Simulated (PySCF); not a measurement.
# CH6AlNO (SMILES [CH3][Al]([NH2])[OH]): levels of theory compared

We compute a comparison of 6 runs (HF/STO-3G, HF/3-21G, HF/cc-pVTZ, CAM-B3LYP/6-31G*, PBE0/def2-SVP, CCSD(T)/def2-SVPD) of CH6AlNO. Input form: a Python script.

Program for the calculation: PySCF 2.14.0.

**1. The molecule**

The species is CH6AlNO (10 atoms), meant as a singlet with charge 0. SMILES: `[CH3][Al]([NH2])[OH]`. Geometry: relaxed at PBE0-D4/def2-TZVP. This is one conformer, not always the lowest.

Bond lengths: C1–Al2 1.941 Å, Al2–N3 1.771 Å, Al2–O4 1.701 Å, C1–H5 1.094 Å, C1–H6 1.094 Å, C1–H7 1.093 Å, N3–H8 1.007 Å, N3–H9 1.006 Å, O4–H10 0.955 Å. Some angles: C1–Al2–N3 121.8°, C1–Al2–O4 118.1°, N3–Al2–O4 120.1°, Al2–C1–H5 111.0°, Al2–C1–H6 110.9°, Al2–C1–H7 112.4°, Al2–N3–H8 123.8°, Al2–N3–H9 126.3°, Al2–O4–H10 124.7°, H5–C1–H6 106.7°.

**2. Energy and gradient at HF/STO-3G (run 1)**

Input file calc.py:

```python
# [CH3][Al]([NH2])[OH]
from pyscf import gto, scf

mol = gto.M(
    atom='''
C     -2.374063     2.001976    -0.150989
Al     0.680490    -0.022299    -0.290829
N      0.940139    -2.935501     1.335658
O      3.147906     1.079978    -2.030322
H     -3.076096     2.412991    -2.050920
H     -2.011991     3.824050     0.755701
H     -3.889056     1.068829     0.897053
H     -0.453156    -3.686478     2.392015
H      2.459101    -4.079919     1.359658
H      4.733575     0.239428    -2.211169
''',
    charge=0,
    verbose=4,
    basis='sto-3g',
    max_memory=1860,
    unit='bohr',
)

calc0 = scf.RHF(mol)
calc0.conv_tol = 1e-10
calc0.kernel()
if not calc0.converged:
    calc0 = calc0.newton().run(calc0.mo_coeff, calc0.mo_occ)

etot = calc0.e_tot
print('E = %.10f Eh' % etot)
grad = calc0.nuc_grad_method().kernel()
calc0.analyze()
```

Started as:

```console
$ OMP_NUM_THREADS=1 python calc.py
```

Log:

```text
PySCF version 2.14.0

[... 62 lines left out ...]
converged SCF energy = -407.577204545806
[... 16 lines left out ...]
Two-electron Energy =                  316.409769754807655
[... 5 lines left out ...]
MO #2   energy= -20.1067730464523  occ= 2
[... 3 lines left out ...]
MO #6   energy= -2.95680437041143  occ= 2
[... 3 lines left out ...]
MO #10  energy= -1.00422273913108  occ= 2
[... 3 lines left out ...]
MO #14  energy= -0.490603047562176 occ= 2
[... 3 lines left out ...]
MO #18  energy= -0.333272230217072 occ= 2
[... 3 lines left out ...]
MO #22  energy= 0.433926253708236  occ= 0
[... 3 lines left out ...]
MO #26  energy= 0.747022009615365  occ= 0
[... 3 lines left out ...]
MO #30  energy= 0.906292562942835  occ= 0
[... 4 lines left out ...]
pop of  0 C 2px           1.14538
pop of  0 C 2py           1.07731
pop of  0 C 2pz           1.01440
pop of  1 Al 1s           2.00000
pop of  1 Al 2s           1.99991
pop of  1 Al 3s           0.85011
pop of  1 Al 2px          1.99873
pop of  1 Al 2py          1.99869
pop of  1 Al 2pz          1.99890
pop of  1 Al 3px          0.50607
pop of  1 Al 3py          0.45491
pop of  1 Al 3pz          0.31442
pop of  2 N 1s            1.99986
pop of  2 N 2s            1.31291
pop of  2 N 2px           1.15957
pop of  2 N 2py           1.37023
pop of  2 N 2pz           1.63667
pop of  3 O 1s            1.99990
pop of  3 O 2s            1.66252
pop of  3 O 2px           1.23845
pop of  3 O 2py           1.71512
pop of  3 O 2pz           1.79582
pop of  4 H 1s            0.98386
pop of  5 H 1s            0.98435
pop of  6 H 1s            0.98613
pop of  7 H 1s            0.91433
pop of  8 H 1s            0.91595
pop of  9 H 1s            0.89906
 ** Mulliken atomic charges  **
charge of    0C =     -0.30353
charge of    1Al =      0.87825
charge of    2N =     -0.47925
charge of    3O =     -0.41180
charge of    4H =      0.01614
charge of    5H =      0.01565
charge of    6H =      0.01387
charge of    7H =      0.08567
charge of    8H =      0.08405
charge of    9H =      0.10094
Dipole moment(X, Y, Z, Debye):  0.39512, -1.30951,  0.61125
```

Run time: 3.9 s. Hardware: 1 thread of Intel Xeon at 2.50GHz (Skylake/Cascade Lake), shared host; peak memory 0.12 GiB.

**3. Energy and gradient at HF/3-21G (run 2)**

Input file calc.py:

```python
from pyscf import gto, scf

system = gto.M(
    atom='''
C     -2.374063     2.001976    -0.150989
Al     0.680490    -0.022299    -0.290829
N      0.940139    -2.935501     1.335658
O      3.147906     1.079978    -2.030322
H     -3.076096     2.412991    -2.050920
H     -2.011991     3.824050     0.755701
H     -3.889056     1.068829     0.897053
H     -0.453156    -3.686478     2.392015
H      2.459101    -4.079919     1.359658
H      4.733575     0.239428    -2.211169
''',
    charge=0,
    unit='bohr',
    basis='3-21g',
    verbose=4,
    spin=0,
    max_memory=1860,
)

myscf = scf.RHF(system)
myscf.conv_tol = 1e-10
myscf.kernel()
if not myscf.converged:
    myscf = myscf.newton().run(myscf.mo_coeff, myscf.mo_occ)

etot = myscf.e_tot
print('E(%s) = %.9f' % ('HF', etot))
grad = myscf.nuc_grad_method().kernel()
myscf.analyze()
```

Started as:

```console
$ OMP_NUM_THREADS=1 python calc.py
```

Log:

```text
PySCF version 2.14.0

[... 81 lines left out ...]
Two-electron Energy =                  313.888513867696361
[... 7 lines left out ...]
MO #4   energy= -11.1232214005989  occ= 2
[... 5 lines left out ...]
MO #10  energy= -1.08765065747387  occ= 2
[... 5 lines left out ...]
MO #16  energy= -0.525165510483206 occ= 2
[... 5 lines left out ...]
MO #22  energy= 0.153377340602852  occ= 0
[... 5 lines left out ...]
MO #28  energy= 0.366319987270256  occ= 0
[... 5 lines left out ...]
MO #34  energy= 0.616885566699565  occ= 0
[... 5 lines left out ...]
MO #40  energy= 1.33519412960092   occ= 0
[... 5 lines left out ...]
MO #46  energy= 1.66039201644664   occ= 0
[... 5 lines left out ...]
MO #52  energy= 3.17598816821296   occ= 0
[... 26 lines left out ...]
pop of  2 N 3s            0.00279
pop of  2 N 2px           1.26445
pop of  2 N 2py           1.48354
pop of  2 N 2pz           1.63120
pop of  2 N 3px           0.00267
pop of  2 N 3py           0.00789
pop of  2 N 3pz           0.01347
pop of  3 O 1s            1.99984
pop of  3 O 2s            1.61743
pop of  3 O 3s            0.00246
pop of  3 O 2px           1.45979
pop of  3 O 2py           1.78671
pop of  3 O 2pz           1.84384
pop of  3 O 3px           0.00095
pop of  3 O 3py           0.00316
pop of  3 O 3pz           0.00338
pop of  4 H 1s            0.88702
pop of  4 H 2s            0.00732
pop of  5 H 1s            0.88804
pop of  5 H 2s            0.00728
pop of  6 H 1s            0.89541
pop of  6 H 2s            0.00703
pop of  7 H 1s            0.78729
pop of  7 H 2s            0.00936
pop of  8 H 1s            0.79463
pop of  8 H 2s            0.00927
pop of  9 H 1s            0.70053
pop of  9 H 2s            0.00959
 ** Mulliken atomic charges  **
charge of    0C =     -0.61069
charge of    1Al =      1.05771
charge of    2N =     -0.72670
charge of    3O =     -0.71756
charge of    4H =      0.10566
charge of    5H =      0.10468
charge of    6H =      0.09756
charge of    7H =      0.20334
charge of    8H =      0.19611
charge of    9H =      0.28988
Dipole moment(X, Y, Z, Debye):  0.59332, -2.16094,  1.04674
```

It took 3.9 s on 1 thread of Intel Xeon at 2.50GHz (Skylake/Cascade Lake), shared host; peak memory 0.13 GiB.

Runs 3 to 5 aren't shown in full; the table further down has their settings and results.

**4. The energy at CCSD(T)/def2-SVPD (run 6)**

Input file input.py:

```python
from pyscf import gto, scf, cc

mol = gto.Mole()
mol.atom = '''
C     -2.374063     2.001976    -0.150989
Al     0.680490    -0.022299    -0.290829
N      0.940139    -2.935501     1.335658
O      3.147906     1.079978    -2.030322
H     -3.076096     2.412991    -2.050920
H     -2.011991     3.824050     0.755701
H     -3.889056     1.068829     0.897053
H     -0.453156    -3.686478     2.392015
H      2.459101    -4.079919     1.359658
H      4.733575     0.239428    -2.211169
'''
mol.verbose = 4
mol.basis = 'def2-svpd'
mol.unit = 'bohr'
mol.max_memory = 1860
mol.build()

hf = scf.RHF(mol)
hf.conv_tol = 1e-10
hf.kernel()
if not hf.converged:
    hf = hf.newton().run(hf.mo_coeff, hf.mo_occ)

mycc = cc.CCSD(hf, frozen=8)
mycc.kernel()
e_t = mycc.ccsd_t()
e_tot = mycc.e_tot + e_t
print('E = %.10f Eh' % e_tot)
hf.analyze()
```

Started as:

```console
$ OMP_NUM_THREADS=1 python input.py
```

Log:

```text
PySCF version 2.14.0

[... 66 lines left out ...]
converged SCF energy = -412.509017676351
[... 42 lines left out ...]
MO #5   energy= -4.86467922671728  occ= 2
[... 12 lines left out ...]
MO #18  energy= -0.491498781343974 occ= 2
[... 12 lines left out ...]
MO #31  energy= 0.218906770837128  occ= 0
[... 12 lines left out ...]
MO #44  energy= 0.386466727135321  occ= 0
[... 12 lines left out ...]
MO #57  energy= 0.509252325975921  occ= 0
[... 12 lines left out ...]
MO #70  energy= 0.702870080915937  occ= 0
[... 12 lines left out ...]
MO #83  energy= 1.11177814565364   occ= 0
[... 12 lines left out ...]
MO #96  energy= 1.52564707651054   occ= 0
[... 12 lines left out ...]
MO #109 energy= 2.18474579403378   occ= 0
[... 12 lines left out ...]
MO #122 energy= 2.86235433784017   occ= 0
[... 12 lines left out ...]
MO #135 energy= 4.3102980285674    occ= 0
[... 109 lines left out ...]
pop of  6 H 2pz           0.00040
pop of  6 H 3px           0.00019
pop of  6 H 3py           0.00030
pop of  6 H 3pz           0.00020
pop of  7 H 1s            0.76866
pop of  7 H 2s            0.00664
pop of  7 H 2px           0.00192
pop of  7 H 2py           0.00203
pop of  7 H 2pz           0.00489
pop of  7 H 3px           0.00092
pop of  7 H 3py           0.00109
pop of  7 H 3pz           0.00219
pop of  8 H 1s            0.77313
pop of  8 H 2s            0.00692
pop of  8 H 2px           0.00211
pop of  8 H 2py           0.00239
pop of  8 H 2pz           0.00438
pop of  8 H 3px           0.00089
pop of  8 H 3py           0.00092
pop of  8 H 3pz           0.00230
pop of  9 H 1s            0.64527
pop of  9 H 2s            0.01191
pop of  9 H 2px           0.00280
pop of  9 H 2py           0.00292
pop of  9 H 2pz           0.00333
pop of  9 H 3px           0.00015
pop of  9 H 3py           0.00072
pop of  9 H 3pz           0.00036
 ** Mulliken atomic charges  **
charge of    0C =     -0.59489
charge of    1Al =      1.15774
charge of    2N =     -0.75978
charge of    3O =     -0.84216
charge of    4H =      0.09842
charge of    5H =      0.09809
charge of    6H =      0.09142
charge of    7H =      0.21165
charge of    8H =      0.20695
charge of    9H =      0.33254
Dipole moment(X, Y, Z, Debye):  0.33366, -1.69449,  0.87277
```

It took 4.5 min on 1 thread of Intel Xeon at 2.50GHz (Skylake/Cascade Lake), shared host; peak memory 2.2 GiB.

**5. All runs side by side**

```
run                                   level  integration grid      task  energy (Eh)  dipole moment (D) of the reference  HOMO energy (eV)  LUMO energy (eV)  wall time
  1                               HF/STO-3G                 –  gradient  -407.577205                                1.50             -7.66             10.54      3.9 s
  2                                HF/3-21G                 –  gradient  -410.438125                                2.47            -10.39              3.90      3.9 s
  3                              HF/cc-pVTZ                 –  gradient  -412.779643                                1.93            -10.74              2.87    5.4 min
  4  CAM-B3LYP/6-31G* (spherical functions)                 5  gradient  -414.116448                                2.08             -8.34              1.49       84 s
  5                           PBE0/def2-SVP                 5  gradient  -413.704546                                2.06             -7.02              0.51       59 s
  6                       CCSD(T)/def2-SVPD                 –    energy  -413.166526                                1.94            -10.88              1.34    4.5 min
```

**6. Outcome**

```
                                          quantity          value
                               run 6: total energy  -413.16653 Eh
       run 6: dipole moment (Hartree–Fock density)         1.94 D
        run 6: HOMO energy (Hartree–Fock orbitals)      -10.88 eV
        run 6: LUMO energy (Hartree–Fock orbitals)        1.34 eV
      run 6: HOMO–LUMO gap (Hartree–Fock orbitals)       12.22 eV
run 6: correlation energy (8 core orbitals frozen)     -657.5 mEh
                             run 6: (T) correction     -18.68 mEh
                              run 6: T1 diagnostic          0.013
```

What this shows: Over runs 1, 2, 3, 4, 5 the dipole moment (its size) runs from 1.50 D (HF/STO-3G) to 2.47 D (HF/3-21G). Over runs 1, 2, 3, 4, 5 the HOMO–LUMO gap runs from 7.53 eV (PBE0/def2-SVP) to 18.20 eV (HF/STO-3G). The two ends differ in method and basis. Totals of different functionals can't be ranked against each other. In run 1 the basis is minimal, so the values are rough. All runs together took 12 min, the longest 5.4 min.
